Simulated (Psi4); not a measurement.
# Si2NH5F (SMILES F[SiH2]N[SiH2]) at UCCSD(T)/6-31G(d) (spherical functions), part 2 of 2

Psi4 1.11.

## (3) The quartet at the same level

job.json reads:

```json
{
 "schema_name": "qcschema_input",
 "schema_version": 1,
 "molecule": {
  "schema_name": "qcschema_molecule",
  "schema_version": 2,
  "symbols": ["F", "Si", "N", "Si", "H", "H", "H", "H", "H"],
  "geometry": [-3.36031099, 2.28448991, -2.23327833, -0.54424112, 2.12329627, -1.14309533, 0.45636886, -0.92861142, -0.76155963, 0.04459754, -2.89808398, 1.82906592, 1.08904917, 3.39980627, -3.02129413, -0.57220907, 3.36333456, 1.35833514, 1.13459157, -1.78049995, -2.3328669, -0.46543954, -1.22832198, 4.03683295, 2.38445642, -4.42328194, 2.23497909],
  "molecular_charge": 0,
  "molecular_multiplicity": 4,
  "fix_symmetry": "c1"
 },
 "driver": "energy",
 "model": {
  "method": "ccsd(t)",
  "basis": "6-31G*"
 },
 "keywords": {
  "reference": "uhf",
  "puream": true,
  "e_convergence": 1e-09,
  "d_convergence": 1e-08,
  "scf_type": "pk",
  "num_frozen_docc": 12,
  "maxiter": 100
 }
}
```

Command:

```
psi4 --qcschema job.json -n 1 --memory 2200MB
```

stdout:

```text
Psi4 1.11 release

   => Loading Basis Set <=

    Name: 6-31G*
    Role: ORBITAL
    Keyword: BASIS

         ---------------------------------------------------------
                                   SCF
                              UHF Reference
                        1 Threads,   2098 MiB Core
         ---------------------------------------------------------

  ==> Geometry <==

    Molecular point group: c1
    Full point group: C1

    Geometry (in Bohr), charge = 0, multiplicity = 4:

       Center              X                  Y                   Z               Mass
    ------------   -----------------  -----------------  -----------------  -----------------
         F           -2.638671824801     2.198869228208    -1.897005799928    18.998403162730
         SI           0.177398045199     2.037675588208    -0.806822799928    27.976926534650
         N            1.178008025199    -1.014232101792    -0.425287099928    14.003074004430
[... 5 lines of this table left out ...]
         H            3.106095585199    -4.508902621792     2.571251620072     1.007825032230

  Running in c1 symmetry.

  Rotational constants: A =      0.40881  B =      0.06958  C =      0.06559 [cm^-1]
  Rotational constants: A =  12255.80938  B =   2085.99774  C =   1966.28617 [MHz]
  Nuclear repulsion =  217.045251755645751

  Charge       = 0
  Multiplicity = 4
  Electrons    = 49
  Nalpha       = 26
  Nbeta        = 23

  ==> Algorithm <==

  SCF Algorithm Type is PK.
  DIIS enabled.
  MOM disabled.
  Fractional occupation disabled.
  Guess Type is SAD.
  Energy threshold   = 1.00e-09
  Density threshold  = 1.00e-08
  Integral threshold = 1.00e-12

  ==> Primary Basis <==

  Basis Set: 6-31G*
    Blend: 6-31G*
    Number of shells: 38
    Number of basis functions: 74
    Number of Cartesian functions: 78
    Spherical Harmonics?: true
    Max angular momentum: 2

  ==> Integral Setup <==

  Using in-core PK algorithm.
   Calculation information:
      Number of atoms:                   9
      Number of AO shells:              38
      Number of primitives:            104
      Number of atomic orbitals:        78
      Number of basis functions:        74

      Integral cutoff                 1.00e-12
      Number of threads:                 1

  Performing in-core PK
  Using 7703400 doubles for integral storage.
  We computed 242813 shell quartets total.
  Whereas there are 274911 unique shell quartets.

  ==> DiskJK: Disk-Based J/K Matrices <==

    J tasked:                  Yes
    K tasked:                  Yes
    wK tasked:                  No
    Memory [MiB]:             1573
    Schwarz Cutoff:          1E-12

  Minimum eigenvalue in the overlap matrix is 1.9526531603E-02.
  Reciprocal condition number of the overlap matrix is 4.2193054941E-03.
    Using symmetric orthogonalization.

  ==> Pre-Iterations <==

  SCF Guess: Superposition of Atomic Densities via on-the-fly atomic UHF (no occupation information).

   -------------------------
    Irrep   Nso     Nmo
   -------------------------
     A         74      74
   -------------------------
    Total      74      74
   -------------------------

  ==> Iterations <==

                        Total Energy        Delta E     RMS |[F,P]|

   @UHF iter SAD:  -733.71928560340359   -7.33719e+02   0.00000e+00
   @UHF iter   1:  -734.15501068364006   -4.35725e-01   7.28888e-03 ADIIS/DIIS
   @UHF iter   2:  -734.24646404123678   -9.14534e-02   6.13702e-03 ADIIS/DIIS
   @UHF iter   3:  -734.34263287226781   -9.61688e-02   1.06946e-03 ADIIS/DIIS
   @UHF iter   4:  -734.37405054234716   -3.14177e-02   1.36817e-03 ADIIS/DIIS
   @UHF iter   5:  -734.38697315230547   -1.29226e-02   1.32026e-03 ADIIS/DIIS
   @UHF iter   6:  -734.41537494614192   -2.84018e-02   1.22902e-03 ADIIS/DIIS
   @UHF iter   7:  -734.44396534724967   -2.85904e-02   7.87124e-04 ADIIS/DIIS
   @UHF iter   8:  -734.44979525791837   -5.82991e-03   2.04690e-04 ADIIS/DIIS
   @UHF iter   9:  -734.45021326540279   -4.18007e-04   1.27591e-04 ADIIS/DIIS
   @UHF iter  10:  -734.45032711415911   -1.13849e-04   1.63762e-04 ADIIS/DIIS
   @UHF iter  11:  -734.45055897904592   -2.31865e-04   5.61825e-05 DIIS
   @UHF iter  12:  -734.45060535724247   -4.63782e-05   2.89798e-05 DIIS
   @UHF iter  13:  -734.45061421539481   -8.85815e-06   9.78987e-06 DIIS
   @UHF iter  14:  -734.45061597642211   -1.76103e-06   5.70060e-06 DIIS
   @UHF iter  15:  -734.45061645986186   -4.83440e-07   2.26803e-06 DIIS
   @UHF iter  16:  -734.45061655637312   -9.65113e-08   8.06116e-07 DIIS
   @UHF iter  17:  -734.45061657043436   -1.40612e-08   3.98012e-07 DIIS
   @UHF iter  18:  -734.45061657447968   -4.04532e-09   2.07782e-07 DIIS
   @UHF iter  19:  -734.45061657588610   -1.40642e-09   1.21643e-07 DIIS
   @UHF iter  20:  -734.45061657670249   -8.16385e-10   6.23807e-08 DIIS
   @UHF iter  21:  -734.45061657691213   -2.09639e-10   2.83970e-08 DIIS
   @UHF iter  22:  -734.45061657695078   -3.86535e-11   9.97643e-09 DIIS
  Energy and wave function converged.

  ==> Post-Iterations <==

   @Spin Contamination Metric:   1.326616674E-02
   @S^2 Expected:                3.750000000E+00
   @S^2 Observed:                3.763266167E+00
   @S   Expected:                1.500000000E+00
   @S   Observed:                1.500000000E+00

    Orbital Energies [Eh]
    ---------------------

    Alpha Occupied:

       1A    -68.863253     2A    -68.786324     3A    -26.311829
       4A    -15.698355     5A     -6.218597     6A     -6.148790
       7A     -4.326140     8A     -4.325057     9A     -4.323268
[... 5 lines of this table left out ...]
      25A     -0.340391    26A     -0.114255

    Alpha Virtual:

[... 22 lines left out ...]
    Final Occupation by Irrep:
[... 6 lines left out ...]
  @UHF Final Energy:  -734.45061657695078
[... 3 lines left out ...]
    Nuclear Repulsion Energy =            217.0452517556457508
    One-Electron Energy =               -1448.9517270668679885
    Two-Electron Energy =                 497.4558587342714304
    Total Energy =                       -734.4506165769507788
[... 23 lines left out ...]
 Dipole X            :         -4.2796414            4.8875406            0.6078992
 Dipole Y            :          2.5089078           -1.6512751            0.8576326
 Dipole Z            :         -3.7043425            2.9265060           -0.7778365
[... 20 lines left out ...]
 OEINTS: Overlap, kinetic, potential, dipole, and quadrupole integrals
[... 85 lines left out ...]
	Frozen core energy     =   -848.90770384522170
[... 7 lines left out ...]
	Size of irrep 0 of <Ab|Cd> integrals:      5.993 (MW) /     47.942 (MB)
	Total:                                     5.993 (MW) /     47.942 (MB)

	Size of irrep 0 of <IA|BC> integrals:      1.548 (MW) /     12.386 (MB)
	Total:                                     1.548 (MW) /     12.386 (MB)

	Size of irrep 0 of <ia|bc> integrals:      1.459 (MW) /     11.673 (MB)
	Total:                                     1.459 (MW) /     11.673 (MB)

	Size of irrep 0 of <Ia|Bc> integrals:      1.748 (MW) /     13.983 (MB)
	Total:                                     1.748 (MW) /     13.983 (MB)

	Size of irrep 0 of <iA|bC> integrals:      1.293 (MW) /     10.340 (MB)
	Total:                                     1.293 (MW) /     10.340 (MB)

	Size of irrep 0 of tIjAb amplitudes:       0.377 (MW) /      3.016 (MB)
	Total:                                     0.377 (MW) /      3.016 (MB)

	Nuclear Rep. energy          =    217.04525175564575
	SCF energy                   =   -734.45061657695078
	One-electron energy          =   -186.56617595576762
	Two-electron (AA) energy     =     22.90927431312161
	Two-electron (BB) energy     =     14.54584822247841
	Two-electron (AB) energy     =     46.52288893278959
	Two-electron energy          =     83.97801146838961
	Reference energy             =   -734.45061657695396

	total time  =          4 seconds =       0.07 minutes
            **************************
            *                        *
            *        CCENERGY        *
            *                        *
            **************************

    Nuclear Rep. energy (wfn)     =  217.045251755645751
    SCF energy          (wfn)     = -734.450616576950779
    Reference energy    (file100) = -734.450616576953962

    Input parameters:
    -----------------
    Wave function   =     CCSD_T
    Reference wfn   =     UHF
    Brueckner       =     No
    Memory (Mbytes) =     2200.0
    Maxiter         =    100
    R_Convergence   =     1.0e-07
    E_Convergence   =     1.0e-09
    Restart         =     Yes
    DIIS            =     Yes
    AO Basis        =     NONE
    ABCD            =     NEW
    Cache Level     =     2
    Cache Type      =     LRU
    Print Level     =     1
    Num. of threads =     1
    # Amps to Print =     10
    Print MP2 Amps? =     No
    Analyze T2 Amps =     No
    Print Pair Ener =     No
    Local CC        =     No
    SCS-MP2         =     False
    SCSN-MP2        =     False
    SCS-CCSD        =     False

MP2 correlation energy -0.4483866625951808
                Solving CC Amplitude Equations
                ------------------------------
  Iter             Energy              RMS        T1Diag      D1Diag    New D1Diag    D2Diag
  ----     ---------------------    ---------   ----------  ----------  ----------   --------
     0        -0.448386662595181    0.000e+00    0.000000    0.000000    0.000000    0.000000
     1        -0.473532780561471    9.823e-02    0.014811    0.000000    0.000000    0.000000
     2        -0.488690430651600    3.481e-02    0.017510    0.000000    0.000000    0.000000
[... 23 lines of this table left out ...]
    26        -0.493165128176817    6.875e-08    0.029188    0.000000    0.000000    0.000000

    Iterations converged.

    Largest TIA Amplitudes:
             13   1         0.0630081968
             13  12         0.0198389519
              6   4        -0.0168564073
             13   9         0.0153413262
             13  13        -0.0135379556
             13   2        -0.0131520687
              5   0         0.0128306320
             13   5         0.0123944803
              7   0        -0.0116318671
              7   1         0.0101476297

    Largest Tia Amplitudes:
             10   0         0.0774700232
              6   0         0.0380856057
              7   1        -0.0180753835
              6   2         0.0173734043
              5   5         0.0160671222
             10   3        -0.0141565411
              7   0        -0.0131751675
              8   1         0.0130808727
              4   0         0.0129511082
             10   6         0.0127574247

    Largest TIJAB Amplitudes:
     13  11   2   1        -0.0182920121
     13  12  16   1         0.0123086425
      6   4  36  35         0.0120323848
     12  11  11  10        -0.0117655683
      7   6  41  40         0.0115210661
     13  11  15   1         0.0111571302
      6   5  41  40        -0.0110343846
      7   6  36  34        -0.0110198489
     13  12   6   1        -0.0106986594
      6   5  36  34         0.0102612547

    Largest Tijab Amplitudes:
      6   5  44  43        -0.0136938047
      6   5  39  37         0.0136316341
      5   4  39  38        -0.0108810527
      6   4  38  37         0.0108665244
      5   2  39  38        -0.0086924355
      6   2  38  37         0.0075018770
      6   5  38  37        -0.0067341036
      6   4  37  15         0.0059970081
      5   4  44  43        -0.0059415261
      5   4  45  43        -0.0058488426

    Largest TIjAb Amplitudes:
     10   9   6   8        -0.0302861281
      6   5  36  39         0.0255991172
      7   6  34  37        -0.0213137267
      5   6  34  37        -0.0200202930
     10   9   6   9        -0.0198051068
     13   8   1   2         0.0185672604
     13  10   1   0        -0.0185638483
      6   6  36  37         0.0180444684
      9   7   6   8        -0.0176992862
      3   3  25  28         0.0176701442

    SCF energy       (wfn)                    = -734.450616576950779
    Reference energy (file100)                = -734.450616576953962

    Opposite-spin MP2 correlation energy      =   -0.333972865122323
    Same-spin MP2 correlation energy          =   -0.114413797472857
    Singles MP2 correlation energy            =   -0.000000000000000
    MP2 correlation energy                    =   -0.448386662595181
      * MP2 total energy                      = -734.899003239549188

    Opposite-spin CCSD correlation energy     =   -0.384203371650662
    Same-spin CCSD correlation energy         =   -0.108961756526154
    Singles CCSD correlation energy           =    0.000000000000000
    CCSD correlation energy                   =   -0.493165128176817
      * CCSD total energy                     = -734.943781705130732

            **************************
            *                        *
            *        CCTRIPLES       *
            *                        *
            **************************

    Wave function   =    CCSD_T
    Reference wfn   =      UHF

    Nuclear Rep. energy (wfn)                =  217.045251755645751
    SCF energy          (wfn)                = -734.450616576950779
    Reference energy    (file100)            = -734.450616576953962
    CCSD energy         (file100)            =   -0.493165128176817
    Total CCSD energy   (file100)            = -734.943781705130732

    Number of ijk index combinations:
    Spin Case AAA:                                 364
    Spin Case BBB:                                 165
    Spin Case AAB:                                1001
    Spin Case ABB:                                 770
    AAA (T) energy                             =   -0.000493378115649
    BBB (T) energy                             =   -0.000157798316107
    AAB (T) energy                             =   -0.006330865729788
    ABB (T) energy                             =   -0.004121313396860
    (T) energy                                   =   -0.011103355558404
      * CCSD(T) total energy                     = -734.954885060689207

    Psi4 run time: 0:01:42.86
```

The result, in JSON:

```text
{
 "driver": "energy",
 "model": {
  "method": "ccsd(t)",
  "basis": "6-31G*"
 },
 "success": true,
 "return_result": -734.9548850606892,
 "properties": {
  "calcinfo_nbasis": 74,
  "calcinfo_nmo": 74,
  "calcinfo_nalpha": 26,
  "calcinfo_nbeta": 23,
  "calcinfo_natom": 9,
  "nuclear_repulsion_energy": 217.04525175564575,
  "return_energy": -734.9548850606892,
  "scf_one_electron_energy": -1448.951727066868,
  "scf_two_electron_energy": 497.45585873427143,
  "scf_dipole_moment": [0.6078992194987123, 0.8576326295717704, -0.7778364959800554],
  "scf_total_energy": -734.4506165769508,
  "scf_iterations": 22,
  "mp2_same_spin_correlation_energy": -0.11441379747285749,
  "mp2_opposite_spin_correlation_energy": -0.33397286512232327,
  "mp2_singles_energy": -4.210334572298931e-28,
  "mp2_doubles_energy": -0.4483866625951808,
  "mp2_correlation_energy": -0.4483866625951808,
  "mp2_total_energy": -734.8990032395492,
  "ccsd_same_spin_correlation_energy": -0.10896175652615425,
  "ccsd_opposite_spin_correlation_energy": -0.3842033716506625,
  "ccsd_singles_energy": 8.866982811705261e-17,
  "ccsd_doubles_energy": -0.49316512817681674,
  "ccsd_correlation_energy": -0.4931651281768167,
  "ccsd_total_energy": -734.9437817051307,
  "ccsd_iterations": 26,
  "ccsd_prt_pr_correlation_energy": -0.5042684837352204,
  "ccsd_prt_pr_total_energy": -734.9548850606892
 }
}
```

Run time: 1.7 min. Hardware: 1 thread of Intel Xeon Platinum 8259CL at 2.50GHz (Skylake/Cascade Lake), shared host; peak memory 0.4 GiB.

## (4) Results

What follows sums up all 2 parts.

Level: UCCSD(T)/6-31G* (spherical functions), 12 core orbitals frozen.

| quantity | value |
| --- | --- |
| doublet: total energy | -735.22221 Eh |
| doublet: HOMO energy (Hartree–Fock orbitals) (highest over α and β) | -8.58 eV |
| doublet: LUMO energy (Hartree–Fock orbitals) (lowest over α and β) | 1.60 eV |
| doublet: correlation energy (12 core orbitals frozen) | -525.0 mEh |
| doublet: (T) correction | -11.29 mEh |
| doublet: ⟨S²⟩ of the reference determinant | 0.753 |
| doublet: T1 diagnostic | 0.020 |
| quartet: total energy | -734.95489 Eh |
| quartet: HOMO energy (Hartree–Fock orbitals) (highest over α and β) | -3.11 eV |
| quartet: LUMO energy (Hartree–Fock orbitals) (lowest over α and β) | -1.59 eV |
| quartet: correlation energy (12 core orbitals frozen) | -504.3 mEh |
| quartet: (T) correction | -11.10 mEh |
| quartet: ⟨S²⟩ of the reference determinant | 3.763 |
| quartet: T1 diagnostic | 0.029 |
| vertical energy of the quartet above the doublet | 7.274 eV |

In words: At this shape the quartet lies 7.27 eV (168 kcal/mol) above the doublet. The triples (doublet) make up 2.2 % of the correlation energy. The triples (quartet) make up 2.2 % of the correlation energy.
